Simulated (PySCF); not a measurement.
# SbC: changing the method, part 2 of 4

PySCF 2.14.0; each run moves one setting of the base script, with the edits that it forces. The steps go on from the part before.

### Step 4. CASSCF (ROHF)

Edit 2 changes step after the SCF: mp2 → casscf; SCF type: UHF → ROHF; active space: none → 5 electrons in 6 orbitals.

Input file input.py:

```python
from pyscf import gto, scf, mcscf

mol = gto.M(
    atom='Sb 0 0 0; C 0 0 2.075',
    basis='ano-rcc-vdzp',
    charge=0,
    spin=1,
    verbose=4,
)
mf = scf.ROHF(mol)
mf = mf.sfx2c1e()
mf.kernel()
mc = mcscf.CASSCF(mf, 6, 5)
mc.kernel()
mc.analyze()
mf.dip_moment()
print('orbital energies (hartree):', mf.mo_energy[..., max(0, mol.nelec[1]-3):mol.nelec[0]+3].round(4))
```

The run is started by

```
$ OMP_NUM_THREADS=1 python input.py
```

The program printed:

```text
[... 20 set-up lines left out, the same as in an earlier log ...]
******** <class 'pyscf.x2c.sfx2c1e.sfX2C1eROHF'> ********
method = sfX2C1eROHF
[... 12 set-up lines left out, the same as in an earlier log ...]
num. doubly occ = 28  num. singly occ = 1
[... 5 set-up lines left out, the same as in an earlier log ...]
init E= -6515.36750176046
  HOMO = -0.188018945393371  LUMO = -0.018796903708518  gap/eV = 4.60477
cycle= 1 E= -6515.5040640036  delta_E= -0.137  |g|= 0.391  |ddm|= 1.53
  HOMO = -0.341349145214117  LUMO = -0.0509088288703985  gap/eV = 7.90328
cycle= 2 E= -6515.3075147993  delta_E= 0.197  |g|= 0.885  |ddm|= 1.16
  HOMO = -0.246543365792979  LUMO = -0.00418085166777078  gap/eV = 6.59502
cycle= 3 E= -6515.58515967806  delta_E= -0.278  |g|= 0.0719  |ddm|= 0.67
  HOMO = -0.226967652351873  LUMO = 0.0139470151333502  gap/eV = 6.55562
cycle= 4 E= -6515.58982035142  delta_E= -0.00466  |g|= 0.0281  |ddm|= 0.11
  HOMO = -0.224830573863078  LUMO = 0.0175714578438722  gap/eV = 6.59610
cycle= 5 E= -6515.59205004176  delta_E= -0.00223  |g|= 0.0147  |ddm|= 0.119
  HOMO = -0.225564840628439  LUMO = 0.0176367715375571  gap/eV = 6.61785
cycle= 6 E= -6515.59262975237  delta_E= -0.00058  |g|= 0.00408  |ddm|= 0.0683
  HOMO = -0.225921026326808  LUMO = 0.0181901748126838  gap/eV = 6.64260
cycle= 7 E= -6515.5926647452  delta_E= -3.5e-05  |g|= 0.00142  |ddm|= 0.0108
  HOMO = -0.225896377771019  LUMO = 0.0182070132049741  gap/eV = 6.64239
cycle= 8 E= -6515.59267074333  delta_E= -6e-06  |g|= 0.00077  |ddm|= 0.00806
  HOMO = -0.225955497836149  LUMO = 0.0182473590543774  gap/eV = 6.64510
cycle= 9 E= -6515.59267133815  delta_E= -5.95e-07  |g|= 0.000344  |ddm|= 0.00163
  HOMO = -0.225956863250426  LUMO = 0.0182648182719594  gap/eV = 6.64561
cycle= 10 E= -6515.59267151025  delta_E= -1.72e-07  |g|= 0.000112  |ddm|= 0.00127
  HOMO = -0.225961626179862  LUMO = 0.0182621336061391  gap/eV = 6.64567
cycle= 11 E= -6515.59267152983  delta_E= -1.96e-08  |g|= 2.48e-05  |ddm|= 0.000486
  HOMO = -0.225960090410149  LUMO = 0.0182620454957496  gap/eV = 6.64562
cycle= 12 E= -6515.59267153045  delta_E= -6.12e-10  |g|= 5.17e-06  |ddm|= 9.8e-05
  HOMO = -0.225958541493706  LUMO = 0.0182625327515941  gap/eV = 6.64559
Extra cycle  E= -6515.59267153045  delta_E= -7.28e-12  |g|= 6.13e-06  |ddm|= 1.32e-05
converged SCF energy = -6515.59267153045

******** <class 'pyscf.mcscf.mc1step.CASSCF'> ********
CAS (3e+2e, 6o), ncore = 26, nvir = 25
max_cycle_macro = 50
max_cycle_micro = 4
conv_tol = 1e-07
conv_tol_grad = None
orbital rotation max_stepsize = 0.02
orbital rotation threshold for CI restart = 0.01
augmented hessian ah_max_cycle = 30
augmented hessian ah_conv_tol = 1e-12
augmented hessian ah_linear dependence = 1e-14
augmented hessian ah_level shift = 1e-08
augmented hessian ah_start_tol = 2.5
augmented hessian ah_start_cycle = 3
augmented hessian ah_grad_trust_region = 3
kf_trust_region = 3
kf_interval = 4
ci_response_space = 4
ci_grad_trust_region = 3
with_dep4 0
natorb = False
canonicalization = True
sorting_mo_energy = False
ao2mo_level = 2
internal_rotation = False
******** <class 'pyscf.fci.direct_spin1.FCISolver'> ********
max. cycles = 50
conv_tol = 1e-08
davidson only = False
linear dependence = 1e-12
level shift = 0.001
max iter space = 12
nroots = 1
pspace_size = 400
spin = None
CASCI E = -6515.68617022367  S^2 = 0.7500000
Set conv_tol_grad to 0.000316228
macro iter   1 ( 21 JK    4 micro), CASSCF E = -6515.70620341202  dE = -2.00331884e-02  S^2 = 0.7500002
               |grad[o]|=0.0844  |grad[c]|=0.0188  |ddm|=0.0701  |maxRot[o]|=0.311
macro iter   2 ( 20 JK    4 micro), CASSCF E = -6515.70999456047  dE = -3.79114845e-03  S^2 = 0.7500004
               |grad[o]|=0.0294  |grad[c]|=0.00595  |ddm|=0.0127  |maxRot[o]|=0.292
macro iter   3 ( 12 JK    4 micro), CASSCF E = -6515.71005452100  dE = -5.99605246e-05  S^2 = 0.7500002
               |grad[o]|=0.00298  |grad[c]|=0.000367  |ddm|=0.00492  |maxRot[o]|=0.0385
macro iter   4 (  3 JK    1 micro), CASSCF E = -6515.71005460182  dE = -8.08231562e-08  S^2 = 0.7500001
               |grad[o]|=0.000202  |grad[c]|=9.5e-05  |ddm|=0.000197  |maxRot[o]|=0.000462
1-step CASSCF converged in   4 macro ( 56 JK  13 micro) steps
CASSCF canonicalization
Density matrix diagonal elements [1.7556403  1.7556403  0.98623467 0.24412256 0.24412256 0.01423962]
CASSCF energy = -6515.71005460182
CASCI E = -6515.71005460182  E(CI) = -4.97653649094900  S^2 = 0.7500001
Natural occ [1.75695429 1.75695429 0.98876813 0.24280857 0.24280857 0.01170616]
Natural orbital (expansion on meta-Lowdin AOs) in CAS space
               #1        #2        #3        #4        #5
0 Sb 1s          0.00000   0.00000   0.00000   0.00000  -0.00000
0 Sb 2s         -0.00000  -0.00000  -0.00000   0.00000  -0.00000
0 Sb 3s          0.00000  -0.00000  -0.00001   0.00000   0.00000
0 Sb 4s          0.00000   0.00000   0.00015  -0.00000   0.00000
0 Sb 5s         -0.00000  -0.00000   0.04180   0.00000  -0.00000
0 Sb 6s          0.00000   0.00000   0.03575  -0.00000   0.00000
0 Sb 2px         0.00000  -0.00000   0.00000   0.00000   0.00000
0 Sb 2py        -0.00000  -0.00000   0.00000   0.00000  -0.00000
0 Sb 2pz        -0.00000   0.00000  -0.00000  -0.00000  -0.00000
0 Sb 3px        -0.00000   0.00001  -0.00000  -0.00000  -0.00000
0 Sb 3py         0.00001   0.00000   0.00000  -0.00000   0.00000
0 Sb 3pz         0.00000  -0.00000  -0.00001  -0.00000   0.00000
0 Sb 4px         0.00015  -0.00056   0.00000   0.00003   0.00001
0 Sb 4py        -0.00056  -0.00015   0.00000   0.00001  -0.00003
0 Sb 4pz         0.00000  -0.00000   0.00088   0.00000  -0.00000
0 Sb 5px        -0.18671   0.72079  -0.00000  -0.64541  -0.16825
0 Sb 5py         0.72079   0.18671  -0.00000  -0.16825   0.64541
0 Sb 5pz        -0.00000  -0.00000  -0.38194  -0.00000   0.00000
0 Sb 6px         0.00280  -0.01080   0.00000   0.01651   0.00430
0 Sb 6py        -0.01080  -0.00280   0.00000   0.00430  -0.01651
0 Sb 6pz         0.00000   0.00000   0.05319  -0.00000   0.00000
0 Sb 3dxy       -0.00000   0.00000  -0.00000  -0.00000  -0.00000
0 Sb 3dyz        0.00001   0.00000  -0.00000   0.00000  -0.00001
0 Sb 3dz^2       0.00000   0.00000   0.00001  -0.00000   0.00000
0 Sb 3dxz       -0.00000   0.00001  -0.00000   0.00001   0.00000
0 Sb 3dx2-y2    -0.00000  -0.00000   0.00000   0.00000  -0.00000
0 Sb 4dxy       -0.00000  -0.00000  -0.00000  -0.00000  -0.00000
0 Sb 4dyz       -0.00269  -0.00070   0.00000  -0.00132   0.00507
0 Sb 4dz^2      -0.00000  -0.00000   0.00276   0.00000  -0.00000
0 Sb 4dxz        0.00070  -0.00269  -0.00000  -0.00507  -0.00132
0 Sb 4dx2-y2    -0.00000  -0.00000   0.00000  -0.00000   0.00000
0 Sb 5dxy       -0.00000   0.00000   0.00000   0.00000  -0.00000
0 Sb 5dyz        0.03628   0.00940  -0.00000   0.00665  -0.02549
0 Sb 5dz^2      -0.00000  -0.00000  -0.02604  -0.00000   0.00000
0 Sb 5dxz       -0.00940   0.03628  -0.00000   0.02549   0.00665
0 Sb 5dx2-y2     0.00000  -0.00000  -0.00000   0.00000   0.00000
0 Sb 4f-3       -0.00000   0.00000   0.00000  -0.00000  -0.00000
0 Sb 4f-2       -0.00000   0.00000   0.00000   0.00000  -0.00000
0 Sb 4f-1        0.00727   0.00188  -0.00000   0.00234  -0.00899
0 Sb 4f+0       -0.00000  -0.00000  -0.00853  -0.00000   0.00000
0 Sb 4f+1       -0.00188   0.00727  -0.00000   0.00899   0.00234
0 Sb 4f+2       -0.00000  -0.00000   0.00000   0.00000   0.00000
0 Sb 4f+3        0.00000   0.00000   0.00000  -0.00000   0.00000
1 C 1s           0.00000   0.00000   0.00167   0.00000  -0.00000
1 C 2s           0.00000   0.00000   0.41717   0.00000  -0.00000
1 C 3s           0.00000   0.00000   0.03959  -0.00000   0.00000
1 C 2px         -0.16670   0.64356  -0.00000   0.71971   0.18762
1 C 2py          0.64356   0.16670  -0.00000   0.18762  -0.71971
1 C 2pz          0.00000   0.00000   0.81919   0.00000  -0.00000
1 C 3px         -0.00968   0.03737  -0.00000   0.02726   0.00711
1 C 3py          0.03737   0.00968  -0.00000   0.00711  -0.02726
1 C 3pz          0.00000   0.00000   0.01916  -0.00000   0.00000
1 C 3dxy         0.00000   0.00000  -0.00000   0.00000  -0.00000
1 C 3dyz        -0.02294  -0.00594   0.00000  -0.00208   0.00796
1 C 3dz^2       -0.00000  -0.00000  -0.02157  -0.00000   0.00000
1 C 3dxz         0.00594  -0.02294   0.00000  -0.00796  -0.00208
1 C 3dx2-y2      0.00000  -0.00000  -0.00000   0.00000   0.00000
               #6
0 Sb 1s          0.00000
0 Sb 2s          0.00001
0 Sb 3s         -0.00002
0 Sb 4s         -0.00014
0 Sb 5s          0.23364
0 Sb 6s         -0.05985
0 Sb 2px        -0.00000
0 Sb 2py        -0.00000
0 Sb 2pz        -0.00000
0 Sb 3px        -0.00000
0 Sb 3py         0.00000
0 Sb 3pz         0.00001
0 Sb 4px         0.00000
0 Sb 4py         0.00000
0 Sb 4pz        -0.00007
0 Sb 5px         0.00000
0 Sb 5py         0.00000
0 Sb 5pz         0.64270
0 Sb 6px        -0.00000
0 Sb 6py        -0.00000
0 Sb 6pz        -0.15939
0 Sb 3dxy       -0.00000
0 Sb 3dyz       -0.00000
0 Sb 3dz^2      -0.00001
0 Sb 3dxz        0.00000
0 Sb 3dx2-y2     0.00000
0 Sb 4dxy       -0.00000
0 Sb 4dyz        0.00000
0 Sb 4dz^2       0.00904
0 Sb 4dxz        0.00000
0 Sb 4dx2-y2     0.00000
0 Sb 5dxy       -0.00000
0 Sb 5dyz        0.00000
0 Sb 5dz^2      -0.03361
0 Sb 5dxz       -0.00000
0 Sb 5dx2-y2     0.00000
0 Sb 4f-3        0.00000
0 Sb 4f-2       -0.00000
0 Sb 4f-1       -0.00000
0 Sb 4f+0       -0.00559
0 Sb 4f+1       -0.00000
0 Sb 4f+2       -0.00000
0 Sb 4f+3        0.00000
1 C 1s          -0.00027
1 C 2s          -0.29099
1 C 3s          -0.34373
1 C 2px         -0.00000
1 C 2py         -0.00000
1 C 2pz          0.47239
1 C 3px          0.00000
1 C 3py          0.00000
1 C 3pz         -0.26729
1 C 3dxy        -0.00000
1 C 3dyz         0.00000
1 C 3dz^2        0.06853
1 C 3dxz         0.00000
1 C 3dx2-y2      0.00000
<mo_coeff-mcscf|mo_coeff-hf>  1      1        1.00000000
<mo_coeff-mcscf|mo_coeff-hf>  2      2        1.00000000
<mo_coeff-mcscf|mo_coeff-hf>  3      3        1.00000000
<mo_coeff-mcscf|mo_coeff-hf>  4      4        0.99993502
<mo_coeff-mcscf|mo_coeff-hf>  5      5        0.99993502
<mo_coeff-mcscf|mo_coeff-hf>  6      6        0.99999994
<mo_coeff-mcscf|mo_coeff-hf>  7      7        0.99999993
<mo_coeff-mcscf|mo_coeff-hf>  8      8        0.98585055
<mo_coeff-mcscf|mo_coeff-hf>  9      9        0.98585055
<mo_coeff-mcscf|mo_coeff-hf>  10     10       0.99999999
<mo_coeff-mcscf|mo_coeff-hf>  11     11       0.88306734
<mo_coeff-mcscf|mo_coeff-hf>  11     12      -0.46924626
<mo_coeff-mcscf|mo_coeff-hf>  12     11       0.46924626
<mo_coeff-mcscf|mo_coeff-hf>  12     12       0.88306734
<mo_coeff-mcscf|mo_coeff-hf>  13     13       0.99831546
<mo_coeff-mcscf|mo_coeff-hf>  14     14       0.99831546
<mo_coeff-mcscf|mo_coeff-hf>  15     15       0.99999977
<mo_coeff-mcscf|mo_coeff-hf>  16     16       0.99999905
<mo_coeff-mcscf|mo_coeff-hf>  17     17       0.99999860
<mo_coeff-mcscf|mo_coeff-hf>  18     18       0.98977262
<mo_coeff-mcscf|mo_coeff-hf>  19     19       0.98977262
<mo_coeff-mcscf|mo_coeff-hf>  20     20       0.99999711
<mo_coeff-mcscf|mo_coeff-hf>  21     21       0.89554618
<mo_coeff-mcscf|mo_coeff-hf>  21     22      -0.44495806
<mo_coeff-mcscf|mo_coeff-hf>  22     21       0.44495806
<mo_coeff-mcscf|mo_coeff-hf>  22     22       0.89554618
<mo_coeff-mcscf|mo_coeff-hf>  23     23       0.91840179
<mo_coeff-mcscf|mo_coeff-hf>  24     24       0.91840179
<mo_coeff-mcscf|mo_coeff-hf>  25     25       0.99652212
<mo_coeff-mcscf|mo_coeff-hf>  26     26       0.99552547
<mo_coeff-mcscf|mo_coeff-hf>  27     27       0.99937455
<mo_coeff-mcscf|mo_coeff-hf>  28     28       0.99937455
<mo_coeff-mcscf|mo_coeff-hf>  29     29       0.99606063
<mo_coeff-mcscf|mo_coeff-hf>  30     30       0.98227417
<mo_coeff-mcscf|mo_coeff-hf>  31     31       0.98227417
<mo_coeff-mcscf|mo_coeff-hf>  32     32       0.65523040
<mo_coeff-mcscf|mo_coeff-hf>  32     35      -0.57513823
<mo_coeff-mcscf|mo_coeff-hf>  33     32       0.73523566
<mo_coeff-mcscf|mo_coeff-hf>  33     35       0.61841083
<mo_coeff-mcscf|mo_coeff-hf>  34     33       0.99457552
<mo_coeff-mcscf|mo_coeff-hf>  35     34       0.99457552
<mo_coeff-mcscf|mo_coeff-hf>  36     35      -0.47745343
<mo_coeff-mcscf|mo_coeff-hf>  36     36       0.87294008
<mo_coeff-mcscf|mo_coeff-hf>  37     37       0.96679180
<mo_coeff-mcscf|mo_coeff-hf>  38     38       0.90713786
<mo_coeff-mcscf|mo_coeff-hf>  38     39       0.42071041
<mo_coeff-mcscf|mo_coeff-hf>  39     38      -0.42071041
<mo_coeff-mcscf|mo_coeff-hf>  39     39       0.90713786
<mo_coeff-mcscf|mo_coeff-hf>  40     40       0.98229554
<mo_coeff-mcscf|mo_coeff-hf>  41     41       0.98229554
<mo_coeff-mcscf|mo_coeff-hf>  42     42       0.99651894
<mo_coeff-mcscf|mo_coeff-hf>  43     43       0.99651894
<mo_coeff-mcscf|mo_coeff-hf>  44     44       0.97185394
<mo_coeff-mcscf|mo_coeff-hf>  45     47       0.99189380
<mo_coeff-mcscf|mo_coeff-hf>  46     45       0.99970449
<mo_coeff-mcscf|mo_coeff-hf>  47     46       0.99970449
<mo_coeff-mcscf|mo_coeff-hf>  48     48       0.99561799
<mo_coeff-mcscf|mo_coeff-hf>  49     49       0.99561799
<mo_coeff-mcscf|mo_coeff-hf>  50     50       0.99978732
<mo_coeff-mcscf|mo_coeff-hf>  51     51       0.99999964
<mo_coeff-mcscf|mo_coeff-hf>  52     52       0.99999964
<mo_coeff-mcscf|mo_coeff-hf>  53     54       0.99735414
<mo_coeff-mcscf|mo_coeff-hf>  54     53       0.99735414
<mo_coeff-mcscf|mo_coeff-hf>  55     55       0.88194102
<mo_coeff-mcscf|mo_coeff-hf>  55     56      -0.47131750
<mo_coeff-mcscf|mo_coeff-hf>  56     55       0.47131750
<mo_coeff-mcscf|mo_coeff-hf>  56     56       0.88194102
<mo_coeff-mcscf|mo_coeff-hf>  57     57       0.99964984
** Largest CI components **
  [alpha occ-orbitals] [beta occ-orbitals]            CI coefficient
  [0 1 2]              [0 1]                          -0.851859577395
  [0 1 3]              [1 2]                          -0.143092337758
  [1 2 3]              [0 1]                          -0.108694774197
  [1 2 3]              [1 3]                          -0.192492444642
  [0 1 4]              [0 2]                           0.143092337773
  [0 2 4]              [0 1]                           0.108694774673
  [0 2 4]              [0 4]                          -0.192492444630
  [2 3 4]              [3 4]                          -0.106566465572
 ** Mulliken pop on meta-lowdin orthogonal AOs  **
 ** Mulliken pop  **
pop of  0 Sb 1s           2.00000
pop of  0 Sb 2s           2.00000
pop of  0 Sb 3s           2.00000
pop of  0 Sb 4s           2.00000
pop of  0 Sb 5s           1.85739
pop of  0 Sb 6s           0.00218
pop of  0 Sb 2px          2.00000
pop of  0 Sb 2py          2.00000
pop of  0 Sb 2pz          2.00000
pop of  0 Sb 3px          2.00000
pop of  0 Sb 3py          2.00000
pop of  0 Sb 3pz          2.00000
pop of  0 Sb 4px          2.00000
pop of  0 Sb 4py          2.00000
pop of  0 Sb 4pz          2.00000
pop of  0 Sb 5px          1.08207
pop of  0 Sb 5py          1.08207
pop of  0 Sb 5pz          0.72745
pop of  0 Sb 6px          0.00029
pop of  0 Sb 6py          0.00029
pop of  0 Sb 6pz          0.00776
pop of  0 Sb 3dxy         2.00000
pop of  0 Sb 3dyz         2.00000
pop of  0 Sb 3dz^2        2.00000
pop of  0 Sb 3dxz         2.00000
pop of  0 Sb 3dx2-y2      2.00000
pop of  0 Sb 4dxy         2.00000
pop of  0 Sb 4dyz         1.99993
pop of  0 Sb 4dz^2        1.99971
pop of  0 Sb 4dxz         1.99993
pop of  0 Sb 4dx2-y2      2.00000
pop of  0 Sb 5dxy         0.00000
pop of  0 Sb 5dyz         0.00264
pop of  0 Sb 5dz^2        0.00424
pop of  0 Sb 5dxz         0.00264
pop of  0 Sb 5dx2-y2      0.00000
pop of  0 Sb 4f-3         0.00000
pop of  0 Sb 4f-2         0.00000
pop of  0 Sb 4f-1         0.00013
pop of  0 Sb 4f+0         0.00029
pop of  0 Sb 4f+1         0.00013
pop of  0 Sb 4f+2         0.00000
pop of  0 Sb 4f+3         0.00000
pop of  1 C 1s            1.99999
pop of  1 C 2s            1.59665
pop of  1 C 3s            0.00316
pop of  1 C 2px           0.91089
pop of  1 C 2py           0.91089
pop of  1 C 2pz           0.79770
pop of  1 C 3px           0.00281
pop of  1 C 3py           0.00281
pop of  1 C 3pz           0.00141
pop of  1 C 3dxy          0.00000
pop of  1 C 3dyz          0.00101
pop of  1 C 3dz^2         0.00254
pop of  1 C 3dxz          0.00101
pop of  1 C 3dx2-y2       0.00000
 ** Mulliken atomic charges  **
charge of    0Sb =      0.23088
charge of    1C =     -0.23088
Mulliken spin population analysis on meta-Lowdin AOs:
 ** Mulliken pop on meta-lowdin orthogonal AOs  **
 ** Mulliken pop  **
pop of  0 Sb 1s           0.00000
pop of  0 Sb 2s           0.00000
pop of  0 Sb 3s           0.00000
pop of  0 Sb 4s           0.00000
pop of  0 Sb 5s           0.00202
pop of  0 Sb 6s           0.00117
pop of  0 Sb 2px         -0.00000
pop of  0 Sb 2py         -0.00000
pop of  0 Sb 2pz          0.00000
pop of  0 Sb 3px         -0.00000
pop of  0 Sb 3py         -0.00000
pop of  0 Sb 3pz          0.00000
pop of  0 Sb 4px          0.00000
pop of  0 Sb 4py          0.00000
pop of  0 Sb 4pz          0.00000
pop of  0 Sb 5px         -0.18427
pop of  0 Sb 5py         -0.18427
pop of  0 Sb 5pz          0.13380
pop of  0 Sb 6px         -0.00007
pop of  0 Sb 6py         -0.00007
pop of  0 Sb 6pz          0.00281
pop of  0 Sb 3dxy         0.00000
pop of  0 Sb 3dyz         0.00000
pop of  0 Sb 3dz^2        0.00000
pop of  0 Sb 3dxz         0.00000
pop of  0 Sb 3dx2-y2     -0.00000
pop of  0 Sb 4dxy         0.00000
pop of  0 Sb 4dyz         0.00001
pop of  0 Sb 4dz^2        0.00001
pop of  0 Sb 4dxz         0.00001
pop of  0 Sb 4dx2-y2      0.00000
pop of  0 Sb 5dxy         0.00000
pop of  0 Sb 5dyz         0.00048
pop of  0 Sb 5dz^2        0.00060
pop of  0 Sb 5dxz         0.00048
pop of  0 Sb 5dx2-y2     -0.00000
pop of  0 Sb 4f-3        -0.00000
pop of  0 Sb 4f-2         0.00000
pop of  0 Sb 4f-1         0.00003
pop of  0 Sb 4f+0         0.00006
pop of  0 Sb 4f+1         0.00003
pop of  0 Sb 4f+2        -0.00000
pop of  0 Sb 4f+3        -0.00000
pop of  1 C 1s            0.00000
pop of  1 C 2s            0.15402
pop of  1 C 3s            0.00271
pop of  1 C 2px           0.24069
pop of  1 C 2py           0.24069
pop of  1 C 2pz           0.58621
pop of  1 C 3px           0.00053
pop of  1 C 3py           0.00053
pop of  1 C 3pz           0.00111
pop of  1 C 3dxy          0.00000
pop of  1 C 3dyz          0.00010
pop of  1 C 3dz^2         0.00047
pop of  1 C 3dxz          0.00010
pop of  1 C 3dx2-y2      -0.00000
 ** Mulliken atomic charges  **
charge of    0Sb =     51.22715
charge of    1C =      4.77285
spop of 0 Sb 1s         0.00000
spop of 0 Sb 2s         0.00000
spop of 0 Sb 3s         0.00000
spop of 0 Sb 4s         0.00000
spop of 0 Sb 5s         0.00202
spop of 0 Sb 6s         0.00117
spop of 0 Sb 2px       -0.00000
spop of 0 Sb 2py       -0.00000
spop of 0 Sb 2pz        0.00000
spop of 0 Sb 3px       -0.00000
spop of 0 Sb 3py       -0.00000
spop of 0 Sb 3pz        0.00000
spop of 0 Sb 4px        0.00000
spop of 0 Sb 4py        0.00000
spop of 0 Sb 4pz        0.00000
spop of 0 Sb 5px       -0.18427
spop of 0 Sb 5py       -0.18427
spop of 0 Sb 5pz        0.13380
spop of 0 Sb 6px       -0.00007
spop of 0 Sb 6py       -0.00007
spop of 0 Sb 6pz        0.00281
spop of 0 Sb 3dxy       0.00000
spop of 0 Sb 3dyz       0.00000
spop of 0 Sb 3dz^2      0.00000
spop of 0 Sb 3dxz       0.00000
spop of 0 Sb 3dx2-y2   -0.00000
spop of 0 Sb 4dxy       0.00000
spop of 0 Sb 4dyz       0.00001
spop of 0 Sb 4dz^2      0.00001
spop of 0 Sb 4dxz       0.00001
spop of 0 Sb 4dx2-y2    0.00000
spop of 0 Sb 5dxy       0.00000
spop of 0 Sb 5dyz       0.00048
spop of 0 Sb 5dz^2      0.00060
spop of 0 Sb 5dxz       0.00048
spop of 0 Sb 5dx2-y2   -0.00000
spop of 0 Sb 4f-3      -0.00000
spop of 0 Sb 4f-2       0.00000
spop of 0 Sb 4f-1       0.00003
spop of 0 Sb 4f+0       0.00006
spop of 0 Sb 4f+1       0.00003
spop of 0 Sb 4f+2      -0.00000
spop of 0 Sb 4f+3      -0.00000
spop of 1 C 1s          0.00000
spop of 1 C 2s          0.15402
spop of 1 C 3s          0.00271
spop of 1 C 2px         0.24069
spop of 1 C 2py         0.24069
spop of 1 C 2pz         0.58621
spop of 1 C 3px         0.00053
spop of 1 C 3py         0.00053
spop of 1 C 3pz         0.00111
spop of 1 C 3dxy        0.00000
spop of 1 C 3dyz        0.00010
spop of 1 C 3dz^2       0.00047
spop of 1 C 3dxz        0.00010
spop of 1 C 3dx2-y2    -0.00000
Mulliken atomic spins:
spin of  0Sb =     -0.22715
spin of  1C =      1.22715
Dipole moment(X, Y, Z, Debye): -0.00000, -0.00000, -1.94411
orbital energies (hartree): [-0.5688 -0.3154 -0.3154 -0.226   0.0183  0.0183  0.1285]
```

It took 9.1 s on 1 thread of Arm Neoverse V2, shared host.

Result: E(SCF) = -6515.592672 Eh (+0.1290 eV from the base), 12 cycles, E(CAS) − E(SCF) = -0.11738 Eh, μ = 1.94 D (of the SCF density).

Natural occupations of the active orbitals: 1.76, 1.76, 0.99, 0.24, 0.24, 0.01. 4 lie more than 0.1 from a whole number, so several configurations matter.

(Continued in part 3 of 4.)
